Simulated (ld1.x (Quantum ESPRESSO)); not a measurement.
# Iodine: generating and testing a PAW potential, part 2 of 2

Do these settings give a usable potential? It is generated, then checked for transferability, scattering, ghosts and hardness.

ld1.x (Quantum ESPRESSO) 7.5; PBE, scalar-relativistic. Earlier steps stand in the parts before.

## 3. Transferability test

Contents of I.test.in:

```
 &input
   title='I', zed=53., rel=1, dft='PBE', iswitch=2,
   config='[Kr] 4d10 5s2 5p5'
 /
 &test
   file_pseudo='I.UPF', nconf=8,
   configts(1)='4s2 4p6 4d10 5s2 5p5',
   configts(2)='4s2 4p6 4d10 5s2 5p4',
   configts(3)='4s2 4p6 4d10 5s2 5p3',
   configts(4)='4s2 4p6 4d10 5s2 5p2',
   configts(5)='4s2 4p6 4d9 5s2 5p6',
   configts(6)='4s2 4p6 4d10 5s1 5p5',
   configts(7)='4s2 4p6 4d9 5s2 5p5',
   configts(8)='4s2 4p6 4d10 5s2 5p4.5'
 /
```

The run is started by

```bash
ld1.x < I.test.in > I.test.out
```

I.test.out, the pseudopotential blocks:

```text
     ---------------------- Testing the pseudopotential ----------------------

     I
     scalar relativistic calculation

     atomic number is 53.00   valence charge is 25.00
     dft =SLA  PW   PBX  PBC   lsd =0 sic =0 latt =0  beta=0.20 tr2=1.0E-14
     mesh =1247 r(mesh) =  99.95380 xmin = -7.00 dx = 0.01250

     n l     nl             e AE (Ry)        e PS (Ry)    De AE-PS (Ry)
     1 0     4S   1( 2.00)      -13.27346      -13.27286       -0.00061
     2 1     4P   1( 6.00)       -9.37618       -9.37515       -0.00102
     3 2     4D   1(10.00)       -3.69545       -3.69499       -0.00046
     2 0     5S   1( 2.00)       -1.27940       -1.27928       -0.00013
     3 1     5P   1( 5.00)       -0.52079       -0.52073       -0.00006

     eps = 1.2E-15  iter = 15

     Etot =  -14232.800439 Ry,   -7116.400219 Ha, -193647.115053 eV
     Etotps =  -902.970342 Ry,    -451.485171 Ha,  -12285.537368 eV

     Ekin =     761.989409 Ry,     380.994704 Ha,   10367.394058 eV
     Encl =   -1788.465124 Ry,    -894.232562 Ha,  -24333.307645 eV
     Ehrt =     485.532649 Ry,     242.766325 Ha,    6606.008227 eV
     Ecxc =    -362.027275 Ry,    -181.013638 Ha,   -4925.632009 eV
     (Ecc =    -112.359288 Ry,     -56.179644 Ha,   -1528.725999 eV)

     ---------------------- End of pseudopotential test ----------------------

     ---------------------- Testing the pseudopotential ----------------------

     I
     scalar relativistic calculation

     atomic number is 53.00   valence charge is 25.00
     dft =SLA  PW   PBX  PBC   lsd =0 sic =0 latt =0  beta=0.20 tr2=1.0E-14
     mesh =1247 r(mesh) =  99.95380 xmin = -7.00 dx = 0.01250

     n l     nl             e AE (Ry)        e PS (Ry)    De AE-PS (Ry)
     1 0     4S   1( 2.00)      -13.97663      -13.97376       -0.00287
     2 1     4P   1( 6.00)      -10.07894      -10.07603       -0.00291
     3 2     4D   1(10.00)       -4.39627       -4.39394       -0.00233
     2 0     5S   1( 2.00)       -1.92933       -1.92869       -0.00064
     3 1     5P   1( 4.00)       -1.12812       -1.12774       -0.00038

     eps = 9.1E-15  iter = 13

     Etot =  -14231.982320 Ry,   -7115.991160 Ha, -193635.983973 eV
     Etotps =  -902.152208 Ry,    -451.076104 Ha,  -12274.406086 eV
     dEtot_ae =       0.818119 Ry
     dEtot_ps =       0.818134 Ry,   Delta E=      -0.000015 Ry

     Ekin =     761.333978 Ry,     380.666989 Ha,   10358.476472 eV
     Encl =   -1770.773337 Ry,    -885.386669 Ha,  -24092.598620 eV
     Ehrt =     468.732201 Ry,     234.366101 Ha,    6377.426489 eV
     Ecxc =    -361.445050 Ry,    -180.722525 Ha,   -4917.710427 eV
     (Ecc =    -112.359288 Ry,     -56.179644 Ha,   -1528.725999 eV)

     ---------------------- End of pseudopotential test ----------------------

     ---------------------- Testing the pseudopotential ----------------------

     I
     scalar relativistic calculation

     atomic number is 53.00   valence charge is 25.00
     dft =SLA  PW   PBX  PBC   lsd =0 sic =0 latt =0  beta=0.20 tr2=1.0E-14
     mesh =1247 r(mesh) =  99.95380 xmin = -7.00 dx = 0.01250

     n l     nl             e AE (Ry)        e PS (Ry)    De AE-PS (Ry)
     1 0     4S   1( 2.00)      -14.77297      -14.76748       -0.00549  !
     2 1     4P   1( 6.00)      -10.87440      -10.86937       -0.00503  !
     3 2     4D   1(10.00)       -5.18798       -5.18342       -0.00456
     2 0     5S   1( 2.00)       -2.64620       -2.64484       -0.00136
     3 1     5P   1( 3.00)       -1.79929       -1.79853       -0.00076

     eps = 4.6E-15  iter = 11

     Etot =  -14230.523651 Ry,   -7115.261826 Ha, -193616.137782 eV
     Etotps =  -900.693735 Ry,    -450.346868 Ha,  -12254.562562 eV
     dEtot_ae =       2.276787 Ry
     dEtot_ps =       2.276606 Ry,   Delta E=       0.000181 Ry

     Ekin =     760.002167 Ry,     380.001083 Ha,   10340.356256 eV
     Encl =   -1750.427037 Ry,    -875.213519 Ha,  -23815.773105 eV
     Ehrt =     450.509644 Ry,     225.254822 Ha,    6129.495967 eV
     Ecxc =    -360.778509 Ry,    -180.389255 Ha,   -4908.641679 eV
     (Ecc =    -112.359288 Ry,     -56.179644 Ha,   -1528.725999 eV)

     ---------------------- End of pseudopotential test ----------------------

     ---------------------- Testing the pseudopotential ----------------------

     I
     scalar relativistic calculation

     atomic number is 53.00   valence charge is 25.00
     dft =SLA  PW   PBX  PBC   lsd =0 sic =0 latt =0  beta=0.20 tr2=1.0E-14
     mesh =1247 r(mesh) =  99.95380 xmin = -7.00 dx = 0.01250

     n l     nl             e AE (Ry)        e PS (Ry)    De AE-PS (Ry)
     1 0     4S   1( 2.00)      -15.64677      -15.63935       -0.00742  !
     2 1     4P   1( 6.00)      -11.74675      -11.74037       -0.00638  !
     3 2     4D   1(10.00)       -6.05451       -6.04824       -0.00627  !
     2 0     5S   1( 2.00)       -3.41498       -3.41296       -0.00202
     3 1     5P   1( 2.00)       -2.52054       -2.51974       -0.00080

     eps = 9.5E-15  iter = 11

     Etot =  -14228.368071 Ry,   -7114.184035 Ha, -193586.809613 eV
     Etotps =  -898.538413 Ry,    -449.269207 Ha,  -12225.237911 eV
     dEtot_ae =       4.432368 Ry
     dEtot_ps =       4.431928 Ry,   Delta E=       0.000440 Ry

     Ekin =     757.866634 Ry,     378.933317 Ha,   10311.300852 eV
     Encl =   -1727.688192 Ry,    -863.844096 Ha,  -23506.395348 eV
     Ehrt =     431.334213 Ry,     215.667106 Ha,    5868.600936 eV
     Ecxc =    -360.051069 Ry,    -180.025534 Ha,   -4898.744351 eV
     (Ecc =    -112.359288 Ry,     -56.179644 Ha,   -1528.725999 eV)

     ---------------------- End of pseudopotential test ----------------------

     ---------------------- Testing the pseudopotential ----------------------

     I
     scalar relativistic calculation

     atomic number is 53.00   valence charge is 25.00
     dft =SLA  PW   PBX  PBC   lsd =0 sic =0 latt =0  beta=0.20 tr2=1.0E-14
     mesh =1247 r(mesh) =  99.95380 xmin = -7.00 dx = 0.01250

     n l     nl             e AE (Ry)        e PS (Ry)    De AE-PS (Ry)
     1 0     4S   1( 2.00)      -13.83157      -13.80756       -0.02401  !
     2 1     4P   1( 6.00)       -9.90849       -9.88724       -0.02125  !
     3 2     4D   1( 9.00)       -4.16832       -4.14881       -0.01952  !
     2 0     5S   1( 2.00)       -1.41343       -1.40827       -0.00516  !
     3 1     5P   1( 6.00)       -0.59878       -0.59674       -0.00205

     eps = 7.0E-15  iter = 22

     Etot =  -14229.429642 Ry,   -7114.714821 Ha, -193601.253019 eV
     Etotps =  -899.605697 Ry,    -449.802848 Ha,  -12239.759044 eV
     dEtot_ae =       3.370797 Ry
     dEtot_ps =       3.364645 Ry,   Delta E=       0.006153 Ry

     Ekin =     759.039225 Ry,     379.519613 Ha,   10327.254769 eV
     Encl =   -1773.644895 Ry,    -886.822447 Ha,  -24131.668149 eV
     Ehrt =     476.151824 Ry,     238.075912 Ha,    6478.375599 eV
     Ecxc =    -361.151852 Ry,    -180.575926 Ha,   -4913.721264 eV
     (Ecc =    -112.359288 Ry,     -56.179644 Ha,   -1528.725999 eV)

     ---------------------- End of pseudopotential test ----------------------

     ---------------------- Testing the pseudopotential ----------------------

     I
     scalar relativistic calculation

     atomic number is 53.00   valence charge is 25.00
     dft =SLA  PW   PBX  PBC   lsd =0 sic =0 latt =0  beta=0.20 tr2=1.0E-14
     mesh =1247 r(mesh) =  99.95380 xmin = -7.00 dx = 0.01250

     n l     nl             e AE (Ry)        e PS (Ry)    De AE-PS (Ry)
     1 0     4S   1( 2.00)      -14.07947      -14.07410       -0.00537  !
     2 1     4P   1( 6.00)      -10.18083      -10.17565       -0.00518  !
     3 2     4D   1(10.00)       -4.49403       -4.48964       -0.00439
     2 0     5S   1( 1.00)       -1.98438       -1.98319       -0.00119
     3 1     5P   1( 5.00)       -1.17158       -1.17088       -0.00069

     eps = 1.6E-15  iter = 17

     Etot =  -14231.175313 Ry,   -7115.587657 Ha, -193625.004094 eV
     Etotps =  -901.345525 Ry,    -450.672762 Ha,  -12263.430610 eV
     dEtot_ae =       1.625126 Ry
     dEtot_ps =       1.624817 Ry,   Delta E=       0.000309 Ry

     Ekin =     760.583545 Ry,     380.291773 Ha,   10348.266311 eV
     Encl =   -1767.260376 Ry,    -883.630188 Ha,  -24044.802344 eV
     Ehrt =     466.665546 Ry,     233.332773 Ha,    6349.308206 eV
     Ecxc =    -361.334240 Ry,    -180.667120 Ha,   -4916.202783 eV
     (Ecc =    -112.359288 Ry,     -56.179644 Ha,   -1528.725999 eV)

     ---------------------- End of pseudopotential test ----------------------

     ---------------------- Testing the pseudopotential ----------------------

     I
     scalar relativistic calculation

     atomic number is 53.00   valence charge is 25.00
     dft =SLA  PW   PBX  PBC   lsd =0 sic =0 latt =0  beta=0.20 tr2=1.0E-14
     mesh =1247 r(mesh) =  99.95380 xmin = -7.00 dx = 0.01250

     n l     nl             e AE (Ry)        e PS (Ry)    De AE-PS (Ry)
     1 0     4S   1( 2.00)      -14.56003      -14.53140       -0.02863  !
     2 1     4P   1( 6.00)      -10.63643      -10.61096       -0.02547  !
     3 2     4D   1( 9.00)       -4.89422       -4.87069       -0.02353  !
     2 0     5S   1( 2.00)       -2.08844       -2.08154       -0.00690  !
     3 1     5P   1( 5.00)       -1.23376       -1.23086       -0.00290

     eps = 8.3E-16  iter = 21

     Etot =  -14228.519390 Ry,   -7114.259695 Ha, -193588.868420 eV
     Etotps =  -898.697684 Ry,    -449.348842 Ha,  -12227.404902 eV
     dEtot_ae =       4.281049 Ry
     dEtot_ps =       4.272657 Ry,   Delta E=       0.008391 Ry

     Ekin =     758.338928 Ry,     379.169464 Ha,   10317.726740 eV
     Encl =   -1755.355760 Ry,    -877.677880 Ha,  -23882.831793 eV
     Ehrt =     458.843835 Ry,     229.421917 Ha,    6242.888407 eV
     Ecxc =    -360.524687 Ry,    -180.262344 Ha,   -4905.188256 eV
     (Ecc =    -112.359288 Ry,     -56.179644 Ha,   -1528.725999 eV)

     ---------------------- End of pseudopotential test ----------------------

     ---------------------- Testing the pseudopotential ----------------------

     I
     scalar relativistic calculation

     atomic number is 53.00   valence charge is 25.00
     dft =SLA  PW   PBX  PBC   lsd =0 sic =0 latt =0  beta=0.20 tr2=1.0E-14
     mesh =1247 r(mesh) =  99.95380 xmin = -7.00 dx = 0.01250

     n l     nl             e AE (Ry)        e PS (Ry)    De AE-PS (Ry)
     1 0     4S   1( 2.00)      -13.61202      -13.61037       -0.00165
     2 1     4P   1( 6.00)       -9.71458       -9.71268       -0.00190
     3 2     4D   1(10.00)       -4.03310       -4.03178       -0.00132
     2 0     5S   1( 2.00)       -1.59469       -1.59434       -0.00035
     3 1     5P   1( 4.50)       -0.81530       -0.81510       -0.00020

     eps = 9.1E-15  iter = 13

     Etot =  -14232.467336 Ry,   -7116.233668 Ha, -193642.582957 eV
     Etotps =  -902.637218 Ry,    -451.318609 Ha,  -12281.004990 eV
     dEtot_ae =       0.333103 Ry
     dEtot_ps =       0.333124 Ry,   Delta E=      -0.000021 Ry

     Ekin =     761.738621 Ry,     380.869311 Ha,   10363.981923 eV
     Encl =   -1779.978200 Ry,    -889.989100 Ha,  -24217.837161 eV
     Ehrt =     477.350989 Ry,     238.675494 Ha,    6494.691062 eV
     Ecxc =    -361.748627 Ry,    -180.874314 Ha,   -4921.840813 eV
     (Ecc =    -112.359288 Ry,     -56.179644 Ha,   -1528.725999 eV)

     ---------------------- End of pseudopotential test ----------------------
```

The tests as a table, with energies relative to 4s2 4p6 4d10 5s2 5p5.

| valence configuration | charge | ΔE all-electron (eV) | error AE − PS (meV) |
| --- | --- | --- | --- |
| 4s2 4p6 4d10 5s2 5p4 | +1 | 11.131 | -0.2 |
| 4s2 4p6 4d10 5s2 5p3 | +2 | 30.977 | +2.5 |
| 4s2 4p6 4d10 5s2 5p2 | +3 | 60.305 | +6.0 |
| 4s2 4p6 4d9 5s2 5p6 | 0 | 45.862 | +84 |
| 4s2 4p6 4d10 5s1 5p5 | +1 | 22.111 | +4.2 |
| 4s2 4p6 4d9 5s2 5p5 | +1 | 58.247 | +114 |
| 4s2 4p6 4d10 5s2 5p4.5 | +0.5 | 4.532 | -0.3 |

## 4. Does it scatter like the atom?

Taken from the files of the generation run. The phase is arctan(r·u′/u) with u = r·R, unwrapped, with energies in Ry. A pole is an energy at which the radial function vanishes at the test radius. The pseudo phase is shifted by a multiple of π to meet the all-electron one at the reference energy. Levels narrower than the energy grid can be missing from the poles. Left out: s, where the overlap operator is not positive , so their phases aren't trusted. The last column is the largest difference on the grid between −1 and +1 Ry.

| channel | radius (bohr) | reference (Ry) | poles AE | poles PS | window around the reference with phases within 0.05 rad (Ry) | largest difference near zero (rad) |
| --- | --- | --- | --- | --- | --- | --- |
| p | 1.61 | -0.52 | -9.07 | -9.07, 3.52 | below 0.9 | 0.044 |
| d | 1.61 | -3.70 | -2.93 | -2.93 | below 4.4 | 0.003 |

Phases (rad) along the scan:

| E (Ry) | p AE | p PS | d AE | d PS |
| --- | --- | --- | --- | --- |
| -15.00 | 1.383 | 1.381 | 1.400 | 1.400 |
| -14.04 | 1.371 | 1.369 | 1.394 | 1.393 |
| -13.08 | 1.357 | 1.354 | 1.386 | 1.386 |
| -12.12 | 1.335 | 1.332 | 1.377 | 1.377 |
| -11.16 | 1.295 | 1.291 | 1.366 | 1.366 |
| -10.20 | 1.147 | 1.141 | 1.353 | 1.353 |
| -9.24 | -1.483 | -1.482 | 1.337 | 1.337 |
| -8.28 | -1.707 | -1.709 | 1.315 | 1.315 |
| -7.32 | -1.761 | -1.764 | 1.284 | 1.283 |
| -6.36 | -1.797 | -1.800 | 1.231 | 1.231 |
| -5.40 | -1.830 | -1.834 | 1.113 | 1.112 |
| -4.44 | -1.868 | -1.872 | 0.492 | 0.490 |
| -3.48 | -1.915 | -1.919 | -1.381 | -1.380 |
| -2.52 | -1.980 | -1.984 | -1.640 | -1.640 |
| -1.56 | -2.078 | -2.080 | -1.733 | -1.734 |
| -0.60 | -2.246 | -2.246 | -1.797 | -1.798 |
| 0.36 | -2.572 | -2.583 | -1.860 | -1.862 |
| 1.32 | -3.192 | -3.309 | -1.936 | -1.940 |
| 2.28 | -3.849 | -4.114 | -2.046 | -2.054 |
| 3.24 | -4.211 | -4.590 | -2.233 | -2.251 |
| 4.20 | -4.394 | -5.132 | -2.608 | -2.651 |

## 5. Cutoff and ghost test in a Bessel basis

This step uses the generator's waves and projectors in a separate script. Basis: spherical Bessel functions vanishing at 20 bohr, q² up to the cutoff; potential fixed at the reference.

No cutoffs are read. The overlap operator is not positive in s (lowest eigenvalue -1.680), so the test is not defined there. The ghost test is not conclusive.

## 6. Outcome

This closing draws on all 2 parts.

| quantity | value |
| --- | --- |
| cutoffs | not determined |
| bound ghosts | not determined |
| largest miss of a reference level | 14 meV (4p) |
| largest test error (AE − PS) | +114 meV, for 4s2 4p6 4d9 5s2 5p5 |
| largest phase difference near zero energy, channels read | 0.044 rad |
| lowest eigenvalue of the overlap (Bessel basis) | -1.680 (s) |

In words: The overlap operator is not positive definite in s, so a plane-wave run would break down once the basis is large enough. By total energies transferability is fair for so large an energy: the largest error is 114 meV on 58.2 eV, for 4s2 4p6 4d9 5s2 5p5. That test lies far up in energy; among those under 40 eV, nearer to bonding, the largest error is 4.2 meV. No cutoffs are read. Ghosts could not be judged. All of this concerns the isolated atom, not yet a solid.

The calculation behind this took 1.8 s of wall time on one thread of Arm Neoverse V2. The machine was shared with other jobs.
